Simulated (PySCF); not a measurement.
# C5H14N2: runs on many settings, part 3 of 4

PySCF 2.14.0. Atoms count from 0.

### 4 J couplings: LDA/6-311G**

The job: settings as JSON, then the geometry in Å.

```
{"job": {"kind": "j", "xc": "LDA", "basis": "6-311G**"}, "charge": 0, "multiplicity": 1}
C     -2.109489     1.520032     0.154210
C     -1.136794     0.617711     0.907008
N     -0.210220    -0.058596     0.012322
C     -0.875448    -1.063535    -0.792112
C      0.937060    -0.610834     0.716961
C      2.129304    -0.811199    -0.235586
N      2.469601     0.373695    -0.999561
H     -2.863183     0.945828    -0.377655
H     -2.618752     2.173466     0.858408
H     -1.565105     2.131197    -0.560985
H     -0.544300     1.242794     1.580788
H     -1.702300    -0.101678     1.526490
H     -1.666379    -0.597613    -1.374536
H     -0.163883    -1.506377    -1.485031
H     -1.313801    -1.867312    -0.178275
H      0.697621    -1.564086     1.219825
H      1.237688     0.107180     1.485922
H      1.918599    -1.612251    -0.948093
H      3.002296    -1.109670     0.351354
H      2.730670     1.124981    -0.367549
H      1.637896     0.683211    -1.494378
```

Level: LDA/6-311G** indirect spin-spin coupling, non-relativistic, gas phase.

Output:

```text
coarse grid: 16240 points
cycle   1  E = -305.6000948572  dE =  4.075e-01  |g| = 7.352e-01  |ddm| = 3.298e+00
cycle   2  E = -305.3582068483  dE =  2.419e-01  |g| = 1.227e+00  |ddm| = 2.053e+00
cycle   3  E = -305.7373863428  dE = -3.792e-01  |g| = 1.464e-01  |ddm| = 1.471e+00
cycle   4  E = -305.7402748691  dE = -2.889e-03  |g| = 9.132e-02  |ddm| = 2.053e-01
cycle   5  E = -305.7418729950  dE = -1.598e-03  |g| = 1.664e-02  |ddm| = 8.282e-02
cycle   6  E = -305.7419204375  dE = -4.744e-05  |g| = 7.027e-03  |ddm| = 1.964e-02
cycle   7  E = -305.7419313220  dE = -1.088e-05  |g| = 7.905e-04  |ddm| = 6.503e-03
cycle   8  E = -305.7419314445  dE = -1.225e-07  |g| = 2.882e-04  |ddm| = 1.058e-03
final grid: 153232 points
cycle   9  E = -305.7542280059  dE = -6.833e-05  |g| = 8.130e-03  |ddm| = 4.651e-02
cycle  10  E = -305.7542049472  dE =  2.306e-05  |g| = 1.272e-02  |ddm| = 1.566e-02
cycle  11  E = -305.7542445186  dE = -3.957e-05  |g| = 7.101e-04  |ddm| = 9.678e-03
cycle  12  E = -305.7542446108  dE = -9.218e-08  |g| = 3.537e-04  |ddm| = 9.570e-04
cycle  13  E = -305.7542446348  dE = -2.407e-08  |g| = 1.160e-04  |ddm| = 3.589e-04
cycle  14  E = -305.7542446376  dE = -2.744e-09  |g| = 1.443e-05  |ddm| = 9.200e-05
cycle  15  E = -305.7542446376  dE = -5.002e-11  |g| = 3.167e-06  |ddm| = 2.049e-05
converged SCF energy = -305.7542446376

Indirect spin-spin couplings (Hz)
  i      j    bonds     total        FC       PSO       DSO        SD
  0 C    1 C    1     19.424    19.552    -0.330     0.202         -
  0 C    2 N    2     -3.282    -3.388     0.108    -0.014     0.012
  0 C    3 C    3     -0.567    -0.534    -0.040     0.007         -
  0 C    4 C    3      3.258     3.326    -0.001    -0.066         -
  0 C    5 C    4     -0.272    -0.261     0.036    -0.047         -
  0 C    7 H    1     90.472    88.398     1.352     0.721         -
  0 C    8 H    1     89.477    87.411     1.397     0.669         -
  0 C    9 H    1     92.902    90.970     1.210     0.722         -
  0 C   10 H    2     -1.917    -1.822     0.037    -0.131         -
  0 C   11 H    2      0.758     0.835     0.070    -0.147         -
  0 C   12 H    4      0.174     0.117    -0.250     0.306         -
  0 C   13 H    4      0.989     1.056     0.218    -0.284         -
  0 C   14 H    4      0.542     0.567     0.114    -0.140         -
  0 C   15 H    4      0.161     0.222     0.226    -0.286         -
  0 C   16 H    4      0.462     0.519     0.118    -0.176         -
  1 C    2 N    1      1.436     1.641     0.437    -0.117    -0.525
  1 C    3 C    2      0.262     0.516    -0.260     0.006         -
  1 C    4 C    2      0.546     0.896    -0.371     0.021         -
  1 C    5 C    3      2.962     3.002     0.018    -0.058         -
  1 C    6 N    4     -0.335    -0.352    -0.001     0.015     0.004
  1 C    7 H    2     -2.686    -2.635     0.066    -0.116         -
  1 C    8 H    2      0.679     0.662     0.125    -0.108         -
  1 C    9 H    2     -3.050    -3.064     0.104    -0.090         -
  1 C   10 H    1     95.319    93.771     0.490     1.058         -
  1 C   11 H    1     93.467    91.924     0.485     1.058         -
  1 C   12 H    3      0.918     0.988    -0.134     0.064         -
  1 C   13 H    3      9.001     9.124     0.363    -0.487         -
  1 C   14 H    3      3.198     3.208    -0.044     0.034         -
  1 C   15 H    3      0.281     0.381    -0.046    -0.054         -
  1 C   16 H    3      4.412     4.440    -0.265     0.237         -
  2 N    3 C    1      2.566     2.853     0.351    -0.107    -0.530
  2 N    4 C    1      0.470     0.581     0.523    -0.120    -0.514
  2 N    5 C    2     -2.180    -2.142     0.002    -0.024    -0.016
  2 N    6 N    3      0.130     0.209    -0.084     0.007    -0.002
  2 N    7 H    3     -0.122    -0.093    -0.038    -0.003     0.012
  2 N    8 H    3     -5.813    -5.882    -0.061     0.145    -0.016
  2 N    9 H    3     -1.891    -1.879     0.080    -0.095     0.003
  2 N   10 H    2     -1.047    -0.944    -0.077    -0.025    -0.001
  2 N   11 H    2      0.608     0.720    -0.141     0.021     0.009
  2 N   12 H    2     -1.410    -1.273    -0.134    -0.003     0.000
  2 N   13 H    2     -1.446    -1.290    -0.151    -0.006    -0.000
  2 N   14 H    2      0.445     0.627    -0.216     0.036    -0.003
  2 N   15 H    2      0.311     0.425    -0.136     0.020     0.002
  2 N   16 H    2     -1.306    -1.181    -0.095    -0.029    -0.001
  2 N   17 H    3     -0.835    -0.751    -0.064    -0.033     0.012
  2 N   18 H    3     -3.469    -3.530    -0.074     0.146    -0.011
  2 N   19 H    4      0.204     0.173     0.040    -0.020     0.011
  2 N   20 H    4      0.342     0.405     0.159    -0.256     0.033
  3 C    4 C    2      0.329     0.583    -0.266     0.011         -
  3 C    5 C    3     -0.603    -0.590    -0.028     0.015         -
  3 C    7 H    4      0.194     0.187    -0.203     0.211         -
  3 C   10 H    3      6.473     6.622     0.369    -0.518         -
  3 C   11 H    3      4.354     4.343    -0.056     0.067         -
  3 C   12 H    1     96.109    94.481     0.744     0.884         -
  3 C   13 H    1     95.687    94.038     0.752     0.896         -
  3 C   14 H    1     90.956    89.317     0.748     0.891         -
  3 C   15 H    3      4.985     4.958    -0.082     0.109         -
  3 C   16 H    3      5.944     6.090     0.357    -0.504         -
  3 C   17 H    4      0.269     0.255    -0.235     0.249         -
  3 C   18 H    4     -0.168    -0.102     0.239    -0.306         -
  4 C    5 C    1     16.254    16.625    -0.621     0.251         -
  4 C    6 N    2      0.134    -0.120     0.257    -0.001    -0.003
  4 C    9 H    4     -0.246    -0.182     0.119    -0.183         -
  4 C   10 H    3      3.660     3.697    -0.249     0.213         -
  4 C   11 H    3      0.363     0.446    -0.086     0.003         -
  4 C   12 H    3      8.637     8.759     0.356    -0.478         -
  4 C   13 H    3      1.132     1.206    -0.184     0.109         -
  4 C   14 H    3      2.595     2.601    -0.045     0.039         -
  4 C   15 H    1     91.910    90.304     0.505     1.101         -
  4 C   16 H    1     95.744    94.134     0.482     1.128         -
  4 C   17 H    2     -0.560    -0.475    -0.063    -0.022         -
  4 C   18 H    2      3.205     3.300    -0.074    -0.021         -
  4 C   19 H    3      1.368     1.279     0.038     0.051         -
  4 C   20 H    3      1.900     2.014    -0.192     0.078         -
  5 C    6 N    1      2.627     3.145     0.148    -0.079    -0.587
  5 C   10 H    4      0.398     0.432     0.098    -0.133         -
  5 C   11 H    4     -0.189    -0.126     0.193    -0.257         -
  5 C   12 H    4      0.717     0.775     0.192    -0.251         -
  5 C   13 H    4      0.154     0.100    -0.304     0.358         -
  5 C   14 H    4      0.252     0.269     0.106    -0.122         -
  5 C   15 H    2      2.160     2.206    -0.026    -0.020         -
  5 C   16 H    2     -2.311    -2.230    -0.084     0.003         -
  5 C   17 H    1     97.352    95.736     0.588     1.028         -
  5 C   18 H    1     97.494    95.901     0.625     0.967         -
  5 C   19 H    2     -1.350    -1.274     0.253    -0.329         -
  5 C   20 H    2     -2.037    -2.027     0.247    -0.257         -
  6 N   15 H    3     -0.130    -0.264    -0.036     0.187    -0.017
  6 N   16 H    3     -0.467    -0.454    -0.040     0.017     0.010
  6 N   17 H    2     -3.149    -3.068    -0.161     0.062     0.018
  6 N   18 H    2     -1.717    -1.662    -0.151     0.084     0.012
  6 N   19 H    1    -47.506   -43.999    -2.909    -0.302    -0.297
  6 N   20 H    1    -48.024   -44.985    -2.471    -0.313    -0.255
  7 H    8 H    2     -7.984    -7.839     2.379    -2.524         -
  7 H    9 H    2     -6.405    -6.257     2.289    -2.436         -
  7 H   10 H    3      9.293     9.760     2.222    -2.690         -
  7 H   11 H    3      4.316     4.369     0.044    -0.097         -
  7 H   13 H    5     -0.231    -0.089     0.699    -0.841         -
  7 H   15 H    5     -0.159     0.000     0.741    -0.901         -
  7 H   16 H    5     -0.230    -0.032     1.006    -1.204         -
  8 H    9 H    2     -7.876    -7.684     2.398    -2.590         -
  8 H   10 H    3      3.869     3.888    -0.061     0.042         -
  8 H   11 H    3      0.406     0.530     0.454    -0.578         -
  8 H   12 H    5     -0.264    -0.110     0.846    -1.000         -
  8 H   13 H    5     -0.365    -0.118     1.268    -1.515         -
  8 H   14 H    5     -0.267    -0.083     0.900    -1.084         -
  9 H   10 H    3      1.505     1.629     0.410    -0.534         -
  9 H   11 H    3      8.128     8.575     2.262    -2.709         -
  9 H   14 H    5     -0.258    -0.049     1.047    -1.256         -
  9 H   20 H    7      0.204    -0.006    -1.217     1.426         -
 10 H   11 H    2     -6.523    -6.415     1.596    -1.705         -
 10 H   12 H    4     -0.235     0.107     1.491    -1.833         -
 10 H   13 H    4      0.959     1.255     1.662    -1.958         -
 10 H   14 H    4     -0.599    -0.317     1.283    -1.565         -
 10 H   15 H    4     -0.165    -0.043     0.431    -0.553         -
 10 H   17 H    5     -0.229    -0.032     1.031    -1.228         -
 11 H   12 H    4      0.191     0.288     0.202    -0.299         -
 11 H   13 H    4     -0.693    -0.407     1.370    -1.656         -
 11 H   14 H    4      0.481     0.237    -1.326     1.571         -
 11 H   17 H    5     -0.156     0.006     0.795    -0.956         -
 11 H   18 H    5     -0.183    -0.031     0.835    -0.987         -
 11 H   19 H    6     -0.185    -0.026     0.741    -0.899         -
 11 H   20 H    6     -0.222    -0.071     0.799    -0.949         -
 12 H   13 H    2     -8.267    -8.099     1.893    -2.061         -
 12 H   14 H    2     -5.821    -5.649     1.919    -2.092         -
 12 H   15 H    4     -0.624    -0.340     1.392    -1.676         -
 12 H   16 H    4      1.108     1.406     1.658    -1.956         -
 12 H   17 H    5     -0.222    -0.103     0.549    -0.668         -
 12 H   18 H    5     -0.328    -0.080     1.273    -1.521         -
 12 H   19 H    6     -0.185     0.004     0.849    -1.038         -
 13 H   14 H    2     -6.145    -5.983     1.881    -2.042         -
 13 H   15 H    4      0.327     0.359    -0.079     0.046         -
 13 H   16 H    4     -0.218     0.123     1.503    -1.843         -
 13 H   18 H    5     -0.253    -0.108     0.699    -0.844         -
 13 H   19 H    6     -0.222    -0.034     0.924    -1.112         -
 13 H   20 H    6      0.273     0.006    -1.468     1.735         -
 14 H   15 H    4      0.370     0.112    -1.361     1.619         -
 14 H   16 H    4     -0.516    -0.255     1.174    -1.435         -
 14 H   18 H    5     -0.207    -0.042     0.827    -0.992         -
 14 H   19 H    6     -0.213     0.007     1.134    -1.354         -
 15 H   16 H    2     -6.893    -6.827     1.523    -1.589         -
 15 H   17 H    3      2.156     2.141    -0.000     0.015         -
 15 H   18 H    3      0.548     0.581     0.149    -0.182         -
 15 H   19 H    4     -0.626    -0.344     1.357    -1.640         -
 15 H   20 H    4     -0.720    -0.364     1.330    -1.686         -
 16 H   17 H    3      7.541     8.007     2.118    -2.584         -
 16 H   18 H    3      3.168     3.139    -0.083     0.112         -
 16 H   20 H    4     -0.342    -0.151     0.442    -0.633         -
 17 H   18 H    2     -8.215    -8.076     1.803    -1.942         -
 17 H   19 H    3     10.253    10.781     3.045    -3.573         -
 17 H   20 H    3      1.733     1.863     0.364    -0.494         -
 18 H   19 H    3      2.491     2.614     0.429    -0.552         -
 18 H   20 H    3     10.378    10.908     3.029    -3.559         -
 19 H   20 H    2     -5.548    -5.846     4.129    -3.831         -
```

Wall time 31 s (1 thread of Intel Xeon Platinum 8559C, shared host); peak memory 0.7 GiB.

This basis has no tight s functions, so the Fermi-contact terms are rough.

This run: J(C5,H17) 97.4 Hz, J(C1,H10) 94.4 Hz, J(C3,H12) 94.3 Hz (means over like pairs).

### 5 TDDFT and polarisability: PBE0/def2-SVPD

The job, as its differences from that of step 4:

```diff
@@ -1,4 +1,4 @@
-{"job": {"kind": "j", "xc": "LDA", "basis": "6-311G**"}, "charge": 0, "multiplicity": 1}
+{"job": {"kind": "uv", "xc": "PBE0", "basis": "def2-SVPD", "nstates": 1, "ntriplets": 2, "tda": false, "scf": {"max_cycle": 64}}, "charge": 0, "multiplicity": 1}
 C     -2.109489     1.520032     0.154210
-C     -1.136794     0.617711     0.907008
+C     -0.844986     0.347015     1.132847
 N     -0.210220    -0.058596     0.012322
```

Level: TDDFT PBE0/def2-SVPD, vertical, gas phase, core orbitals frozen in the response.

Output:

```text
final grid: 153232 points
cycle   1  E = -307.7073334447  dE =  5.917e-01  |g| = 4.385e-01  |ddm| = 6.643e+00
cycle   2  E = -307.6744894256  dE =  3.284e-02  |g| = 5.762e-01  |ddm| = 3.100e+00
cycle   3  E = -307.7573905165  dE = -8.290e-02  |g| = 9.672e-02  |ddm| = 1.748e+00
cycle   4  E = -307.7594303607  dE = -2.040e-03  |g| = 4.300e-02  |ddm| = 2.017e-01
cycle   5  E = -307.7599021978  dE = -4.718e-04  |g| = 1.058e-02  |ddm| = 9.171e-02
cycle   6  E = -307.7599259225  dE = -2.372e-05  |g| = 3.741e-03  |ddm| = 2.332e-02
cycle   7  E = -307.7599289998  dE = -3.077e-06  |g| = 4.401e-04  |ddm| = 7.629e-03
cycle   8  E = -307.7599290345  dE = -3.476e-08  |g| = 2.263e-04  |ddm| = 1.573e-03
cycle   9  E = -307.7599290467  dE = -1.217e-08  |g| = 4.101e-05  |ddm| = 4.982e-04
cycle  10  E = -307.7599290471  dE = -4.228e-10  |g| = 1.414e-05  |ddm| = 1.689e-04
converged SCF energy = -307.7599290471

Static polarisability (au): isotropic 87.842, principal 75.965 79.432 108.127

Singlet excitations
state   eV       nm        f      main configurations
  1   5.4995    225.4   0.01983   H->L 0.87, H->L+1 0.10

Triplet excitations (Tamm-Dancoff, eV): 4.0942 5.3859
```

Wall time 53 s (1 thread of Intel Xeon Platinum 8559C, shared host); peak memory 0.91 GiB.

The run ended normally, but its values are not to be used for the molecule: one atom of the first bond was moved so that the bond is 1.3 times as long.

(Continued in part 4 of 4.)
